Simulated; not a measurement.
**SiTeHO+: geometry optimisation**

Aim: relax SiTeHO+ at this level.

Program: an electronic-structure code. Level of theory: RKS PBE0-D4/def2-TZVP. These are calculated values, not measurements.

## 1. The starting structure

SMILES `O1[SiH+][Te]1`, 4 atoms, charge 1, spin multiplicity 1.

Atoms are counted from 1 here; the program's logs count them from 0.

Bond lengths: O1–Si2 1.627 Å, Si2–Te3 2.369 Å, Si2–H4 1.499 Å. Angles: O1–Si2–Te3 67.6°, O1–Si2–H4 131.2°, Te3–Si2–H4 161.1°.

Coordinates:

```xyz
4
charge 1, multiplicity 1
O     1.0271    0.5740    0.4792
Si   -0.3594    0.1495   -0.2598
Te    0.6648   -1.6752    0.8507
H    -1.3325    0.9517   -1.0701
```

## 2. Relaxation

File input.yaml:

```yaml
crystal:
  periodic: [false, false, false]
  atoms:
    - { symbol: O, position_ang: [1.027101, 0.573969, 0.479211] }
    - { symbol: Si, position_ang: [-0.359351, 0.14954, -0.259804] }
    - { symbol: Te, position_ang: [0.664758, -1.675183, 0.850671] }
    - { symbol: H, position_ang: [-1.332508, 0.951665, -1.070089] }
total_charge: 1
basis:
  gaussian: { orbitals: def2-TZVP }
hamiltonian:
  xc: pbe0
  dispersion: d4
output:
  forces: true
relax:
  f_tol: 0.003
  max_steps: 120
```

Run with:

```console
$ dft run input.yaml --threads 1 --pin off --max-ram 2560MiB --backend cpu --events-out ev --progress --plain --runs-dir out
```

The program printed:

```text
Warning: RAYON_NUM_THREADS=1 ignored (pool sized by the plan → 1); use --threads N
The last accepted step is kept in <dir> (removed where the run ends without a failure and the disk answers)
Engine: dft, x86_64-unknown-linux-gnu
Functional definition: PBE0
  parameter a = 0.25
  parameter kappa = 0.804
  parameter beta = 0.06672455060314922
  exchange = (1 - a)*pbe_x(kappa = kappa, mu = beta*pi^2/3) + a*exact_x
  correlation = pbe_c(beta = beta)
901 factors; their error is unknown
mean field evaluation 1: about -17199.3874 eV, gradient 1.1e2 eV
mean field evaluation 2: about -16982.4910 eV, gradient 2.1e2 eV
mean field evaluation 4: about -17219.2924 eV, gradient 3.0e1 eV
mean field evaluation 8: about -17221.0600 eV, gradient 5.0e-1 eV
mean field evaluation 16: about -17221.2415 eV, gradient 2.5e-3 eV
mean field -17221.24146160 eV, -632.8689507369 hartree, gradient 2.1e-5 eV, S^2 0.000000; 0 other end points of the search recorded, 0 dependent functions left out
the calculation of the forces begins
reference -17221.24148813 eV, -632.8689517120 hartree; 23, 23 occupied and 101, 101 virtual orbitals, 901 factors
relax step   1: F+E_penalty+E_count = -17221.32399574 eV  Δ(F+E_penalty+E_count) = +0.000e0 eV  max|allowed force component| = 1.459e0 eV/Å  Δτ_max = 0.0000 Å  (34 SCF iters, accepted)
these checks for a lower state are left out or cut short: starts, cluster_reference, orbital_swaps, neighbouring_geometries, increment
901 factors; their error is unknown
mean field -17221.32250967 eV, -632.8719291988 hartree, gradient 2.7e-5 eV, S^2 0.000000; 0 other end points of the search recorded, 0 dependent functions left out
the calculation of the forces begins
reference -17221.32253613 eV, -632.8719301711 hartree; 23, 23 occupied and 101, 101 virtual orbitals, 901 factors
relax step   2: F+E_penalty+E_count = -17221.40527534 eV  Δ(F+E_penalty+E_count) = -8.128e-2 eV  max|allowed force component| = 6.005e-1 eV/Å  Δτ_max = 0.0644 Å  (35 SCF iters, accepted)
these checks for a lower state are left out or cut short: starts, cluster_reference, orbital_swaps, neighbouring_geometries, increment
901 factors; their error is unknown
mean field evaluation 32: about -17221.3303 eV, gradient 5.4e-1 eV
mean field -17221.33059381 eV, -632.8722262853 hartree, gradient 1.4e-5 eV, S^2 0.000000; 0 other end points of the search recorded, 0 dependent functions left out
the calculation of the forces begins
reference -17221.33062028 eV, -632.8722272580 hartree; 23, 23 occupied and 101, 101 virtual orbitals, 901 factors
relax step   3: F+E_penalty+E_count = -17221.41337553 eV  Δ(F+E_penalty+E_count) = -8.100e-3 eV  max|allowed force component| = 2.204e-1 eV/Å  Δτ_max = 0.0149 Å  (38 SCF iters, accepted)
these checks for a lower state are left out or cut short: starts, cluster_reference, orbital_swaps, neighbouring_geometries, increment
901 factors; their error is unknown
mean field -17221.33112410 eV, -632.8722457732 hartree, gradient 1.0e-5 eV, S^2 0.000000; 0 other end points of the search recorded, 0 dependent functions left out
the calculation of the forces begins
reference -17221.33115054 eV, -632.8722467448 hartree; 23, 23 occupied and 101, 101 virtual orbitals, 901 factors
relax step   4: F+E_penalty+E_count = -17221.41391542 eV  Δ(F+E_penalty+E_count) = -5.399e-4 eV  max|allowed force component| = 1.312e-1 eV/Å  Δτ_max = 0.0132 Å  (37 SCF iters, accepted)
these checks for a lower state are left out or cut short: starts, cluster_reference, orbital_swaps, neighbouring_geometries, increment
901 factors; their error is unknown
mean field -17221.32995636 eV, -632.8722028595 hartree, gradient 1.2e-5 eV, S^2 0.000000; 0 other end points of the search recorded, 0 dependent functions left out
the calculation of the forces begins
reference -17221.32998286 eV, -632.8722038333 hartree; 23, 23 occupied and 101, 101 virtual orbitals, 901 factors
relax step   5: F+E_penalty+E_count = -17221.41275410 eV  Δ(F+E_penalty+E_count) = +1.161e-3 eV  max|allowed force component| = 2.619e-1 eV/Å  Δτ_max = 0.0205 Å  (37 SCF iters, rejected (line search))
these checks for a lower state are left out or cut short: starts, cluster_reference, orbital_swaps, neighbouring_geometries, increment
901 factors; their error is unknown
mean field -17221.33181209 eV, -632.8722710563 hartree, gradient 1.0e-5 eV, S^2 0.000000; 0 other end points of the search recorded, 0 dependent functions left out
the calculation of the forces begins
reference -17221.33183855 eV, -632.8722720288 hartree; 23, 23 occupied and 101, 101 virtual orbitals, 901 factors
relax step   6: F+E_penalty+E_count = -17221.41460098 eV  Δ(F+E_penalty+E_count) = -6.856e-4 eV  max|allowed force component| = 1.684e-3 eV/Å  Δτ_max = 0.0094 Å  (37 SCF iters, accepted)
901 factors; their error is unknown
mean field evaluation 64: about -17221.3318 eV, gradient 9.5e-6 eV
mean field -17221.33181209 eV, -632.8722710563 hartree, gradient 9.5e-6 eV, S^2 0.000000; 1 other end points of the search recorded, 0 dependent functions left out
the calculation of the forces begins
reference -17221.33183855 eV, -632.8722720288 hartree; 23, 23 occupied and 101, 101 virtual orbitals, 901 factors
Total energy: -17221.41462744 eV, -632.8753144645 hartree
Atom 0 at     0.992316     0.524842     0.470886 Å, force     0.001208     0.001344     0.000421 eV/Å
Atom 1 at    -0.363137     0.140261    -0.260048 Å, force    -0.000791     0.001015    -0.000965 eV/Å
Atom 2 at     0.676786    -1.620242     0.843650 Å, force    -0.000226    -0.001684     0.000367 eV/Å
Atom 3 at    -1.305964     0.955131    -1.054499 Å, force    -0.000190    -0.000675     0.000177 eV/Å
Dipole moment:    -0.752530     0.278861    -0.535846 e Å
```

It took 38 s on 1 thread of Intel Xeon Platinum 8488C (Sapphire Rapids), shared host; peak memory 0.23 GiB.

Energy and force along the way: (the energy doesn't fall at every step)

```
step  energy from step 1 (eV)  largest force component (eV/Å)
   1                   0.0000                          1.4590
   2                  -0.0813                          0.6005
   3                  -0.0894                          0.2204
   4                  -0.0899                          0.1312
   5                  -0.0888                          0.2619
   6                  -0.0906                          0.0017
```

Bonds that changed most:

```csv
bond,before (Å),after (Å),change (Å)
O1–Te3,2.308,2.200,-0.108
Si2–Te3,2.369,2.324,-0.045
O1–Si2,1.627,1.587,-0.040
Si2–H4,1.499,1.478,-0.021
```

## 3. What came out

| quantity | value |
| --- | --- |
| energy gained | 0.0906 eV |
| root mean square move | 0.045 Å |

What this shows: Bond lengths: O1–Si2 1.587 Å, O1–Te3 2.200 Å, Si2–Te3 2.324 Å, Si2–H4 1.478 Å. Angles: Si2–O1–Te3 73.7°, O1–Si2–Te3 65.3°, O1–Si2–H4 131.2°, Te3–Si2–H4 163.5°, O1–Te3–Si2 41.0°. No frequencies were computed here.
